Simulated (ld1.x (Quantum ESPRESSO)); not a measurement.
**A TM potential for La, from input to tests**

Do these settings give a usable potential? It is generated, then checked for transferability, scattering, ghosts and hardness.

The numbers are computed with ld1.x (Quantum ESPRESSO) 7.5 (PBE, scalar-relativistic, spin-unpolarised reference atom).

### 1 The atom and the settings

Typed settings, in words:

* element: lanthanum (La, Z = 57)
* type: norm-conserving Troullier–Martins (Kleinman–Bylander form)
* frozen core: [Xe]
* valence charge: 3
* reference configuration: 4f0 5d1 6s1 6p0 (charge +1)
* partial waves: 6s (bound): rc 3.75 bohr; 6p (bound, empty): rc 3.90 bohr; 4f (bound, empty): rc 1.75 bohr; 5d (bound): rc 3.20 bohr
* local potential: the d channel
* core correction: Bessel-smoothed model core inside 0.95 bohr

The outer shells as boxes (Hund's rule for the drawing; the calculation is spin-unpolarised):

```
[Xe] core
4f [  ][  ][  ][  ][  ][  ][  ]
5d [↑ ][  ][  ][  ][  ]
6s [↑ ]
6p [  ][  ][  ]
```

An earlier all-electron run gives the scale for the radii.

All-electron outer shells of the reference configuration (PBE, scalar-relativistic, ld1.x):

```
shell  level (eV)  outermost node (bohr)  outermost maximum (bohr)
   5s      -44.74                   0.77                      1.41
   5p      -28.20                   0.83                      1.58
   4f      -10.17                      –                      0.75
   5d       -8.51                   0.95                      2.19
   6s       -8.34                   1.85                      3.60
   6p       -5.40                   2.17                      4.46
```

### 2 Generating the potential

The input, La.in:

```
 &input
   title='La', zed=57., rel=1, dft='PBE', iswitch=3,
   config='[Xe] 4f0 5d1 6s1 6p0',
   nld=4, rlderiv=4.25, eminld=-3.0, emaxld=5.0, deld=0.02
 /
 &inputp
   pseudotype=2, tm=.true., lloc=2,
   nlcc=.true., new_core_ps=.true., rcore=0.95,
   file_pseudopw='La.UPF', file_wfcaegen='ae.wfc', file_wfcncgen='nc.wfc', file_beta='beta', file_chi='chi'
 /
4
6S  1  0   1.00   0.00  3.75  3.75  0.0
6P  2  1   0.00   0.00  3.90  3.90  0.0
4F  4  3   0.00   0.00  1.75  1.75  0.0
5D  3  2   1.00   0.00  3.20  3.20  0.0
 &test
   configts(1)='4f0 5d1 6s1 6p0'
 /
```

Run with:

```
$ ld1.x < La.in > La.out
```

What the program wrote to La.out (without the banner and most projector matrices):

```text
     Program LD1 v.7.5
     --------------------------- All-electron run ----------------------------

     La
     scalar relativistic calculation

     atomic number is 57.00
     dft =PBE   lsd =0 sic =0 latt =0  beta=0.20 tr2=1.0E-14
     Exchange-correlation= PBE
                           (   1   4   3   4   0   0   0)
     mesh =1253 r(mesh) = 100.17801 a.u. xmin = -7.00 dx = 0.01250
     1 Ry =  13.60569312 eV, c = 137.03599908

     n l     nl                  e(Ry)          e(Ha)          e(eV)
     1 0     1S 1( 2.00)     -2848.6951     -1424.3475    -38758.4712
     2 0     2S 1( 2.00)      -453.8447      -226.9224     -6174.8724
     2 1     2P 1( 6.00)      -406.7913      -203.3957     -5534.6777
     3 0     3S 1( 2.00)       -97.4111       -48.7056     -1325.3462
     3 1     3P 1( 6.00)       -82.3880       -41.1940     -1120.9458
     4 0     4S 1( 2.00)       -20.0149       -10.0074      -272.3162
     4 1     4P 1( 6.00)       -15.1300        -7.5650      -205.8540
     3 2     3D 1(10.00)       -60.8108       -30.4054      -827.3736
     5 0     5S 1( 2.00)        -3.2885        -1.6442       -44.7422
     5 1     5P 1( 6.00)        -2.0727        -1.0364       -28.2008
     4 2     4D 1(10.00)        -8.0628        -4.0314      -109.6998
     4 3     4F 1( 0.00)        -0.7472        -0.3736       -10.1662
     5 2     5D 1( 1.00)        -0.6254        -0.3127        -8.5086
     6 0     6S 1( 1.00)        -0.6132        -0.3066        -8.3433
     6 1     6P 1( 0.00)        -0.3969        -0.1984        -5.3999

     final scf error:  8.8E-15 reached in  23 iterations

     Etot =  -16986.139335 Ry,   -8493.069668 Ha, -231108.199143 eV

     Ekin =   17968.211378 Ry,    8984.105689 Ha,  244469.969982 eV
     Encl =  -41083.985522 Ry,  -20541.992761 Ha, -558976.099286 eV
     Eh   =    6535.538138 Ry,    3267.769069 Ha,   88920.526301 eV
     Exc  =    -405.903330 Ry,    -202.951665 Ha,   -5522.596140 eV

     normalization and overlap integrals

     s(1S/1S) =  1.000000  <r> =   0.0251  <r2> =    0.0009  r(max) =   0.0161
     s(2S/2S) =  1.000000  <r> =   0.1074  <r2> =    0.0136  r(max) =   0.0914
     s(2P/2P) =  1.000000  <r> =   0.0942  <r2> =    0.0108  r(max) =   0.0729
     s(3S/3S) =  1.000000  <r> =   0.2852  <r2> =    0.0929  r(max) =   0.2610
     s(3P/3P) =  1.000000  <r> =   0.2832  <r2> =    0.0930  r(max) =   0.2546
     s(4S/4S) =  1.000000  <r> =   0.6542  <r2> =    0.4826  r(max) =   0.6108
     s(4P/4P) =  1.000000  <r> =   0.6931  <r2> =    0.5459  r(max) =   0.6341
     s(3D/3D) =  1.000000  <r> =   0.2600  <r2> =    0.0797  r(max) =   0.2111
     s(5S/5S) =  1.000000  <r> =   1.5563  <r2> =    2.7190  r(max) =   1.4112
     s(5P/5P) =  1.000000  <r> =   1.7991  <r2> =    3.6618  r(max) =   1.5792
     s(4D/4D) =  1.000000  <r> =   0.7675  <r2> =    0.6830  r(max) =   0.6750
     s(4F/4F) =  1.000000  <r> =   1.1689  <r2> =    1.8141  r(max) =   0.7460
     s(5D/5D) =  1.000000  <r> =   2.7648  <r2> =    8.9728  r(max) =   2.1857
     s(6S/6S) =  1.000000  <r> =   4.0544  <r2> =   18.4176  r(max) =   3.6037
     s(6P/6P) =  1.000000  <r> =   5.0595  <r2> =   28.7006  r(max) =   4.4569

     ------------------------ End of All-electron run ------------------------

     --------------------- Generating NC pseudopotential ---------------------

      Generating local pot.: lloc=2, matching radius rcloc =   3.2000

      Computing core charge for nlcc:

       r > 0.96 : true rho core
      Core charge pseudized with two Bessel functions
      Integrated core pseudo-charge :  33.62

      Wfc   6S  rcut= 3.788  Using Troullier-Martins method

      Wfc   6P  rcut= 3.884  Using Troullier-Martins method

      Wfc   4F  rcut= 1.745  Using Troullier-Martins method

     ------------------- End of pseudopotential generation -------------------

     [... the all-electron block is printed once more ...]


     Computing logarithmic derivative in   4.26618
     Computing logarithmic derivative in   4.26618
     Computing the partial wave expansion
     R is outside the sphere for l=    0 j= 0.00
     R is outside the sphere for l=    1 j= 0.00
       no projector for channel:   2
     R is outside the sphere for l=    3 j= 0.00

     ---------------------- Testing the pseudopotential ----------------------

     La
     scalar relativistic calculation

     atomic number is 57.00   valence charge is  3.00
     dft =PBE   lsd =0 sic =0 latt =0  beta=0.20 tr2=1.0E-14
     mesh =1253 r(mesh) = 100.17801 xmin = -7.00 dx = 0.01250

     n l     nl             e AE (Ry)        e PS (Ry)    De AE-PS (Ry)
     4 3     4F   1( 0.00)       -0.74720       -0.74720       -0.00000
     3 2     5D   1( 1.00)       -0.62537       -0.62537        0.00000
     1 0     6S   1( 1.00)       -0.61322       -0.61322        0.00000
     2 1     6P   1( 0.00)       -0.39689       -0.39689       -0.00000

     eps = 4.0E-15  iter =  7

     Etot =  -16986.139335 Ry,   -8493.069668 Ha, -231108.199143 eV
     Etotps =   -90.696351 Ry,     -45.348175 Ha,   -1233.986718 eV

     Ekin =       1.787616 Ry,       0.893808 Ha,      24.321752 eV
     Encl =      -4.276488 Ry,      -2.138244 Ha,     -58.184590 eV
     Ehrt =       1.050843 Ry,       0.525422 Ha,      14.297448 eV
     Ecxc =     -89.554327 Ry,     -44.777164 Ha,   -1218.448697 eV
     (Ecc =     -88.480724 Ry,     -44.240362 Ha,   -1203.841572 eV)
     Epseu=       0.296006 Ry,       0.148003 Ha,       4.027369 eV

     ---------------------- End of pseudopotential test ----------------------
```

It took 6.1 s on 1 thread of Neoverse-V1, shared host. (Generation and the later configuration tests together.)

All-electron and pseudo partial waves u(r) = r·R(r), from the program's wave files:

```tsv
r (bohr)	6p AE	6p PS	4f AE	4f PS
0.195	-0.0974	0.0022	0.1968	0.0215
0.390	0.0748	0.0087	0.6303	0.2471
0.585	0.1398	0.0191	0.8738	0.7088
0.780	0.0225	0.0331	0.9193	1.0283
0.975	-0.1208	0.0501	0.8640	1.0150
1.170	-0.2148	0.0693	0.7736	0.8466
1.365	-0.2467	0.0902	0.6777	0.6933
1.560	-0.2274	0.1124	0.5864	0.5871
1.755	-0.1725	0.1359	0.5035	0.5035
1.950	-0.0971	0.1607	0.4303	0.4303
2.145	-0.0127	0.1874	0.3667	0.3667
2.340	0.0729	0.2166	0.3122	0.3122
2.535	0.1546	0.2490	0.2659	0.2659
2.730	0.2293	0.2847	0.2267	0.2267
2.925	0.2954	0.3234	0.1935	0.1935
3.120	0.3524	0.3637	0.1655	0.1655
3.315	0.4000	0.4032	0.1417	0.1417
3.510	0.4386	0.4391	0.1216	0.1216
3.705	0.4686	0.4686	0.1044	0.1044
3.900	0.4906	0.4906	0.0898	0.0898
4.095	0.5052	0.5052	0.0772	0.0772
4.290	0.5134	0.5134	0.0665	0.0665
4.485	0.5156	0.5156	0.0572	0.0572
4.680	0.5129	0.5129	0.0493	0.0493
4.875	0.5059	0.5059	0.0424	0.0424
5.070	0.4954	0.4954	0.0365	0.0365
```

[end of part 1 of 2]
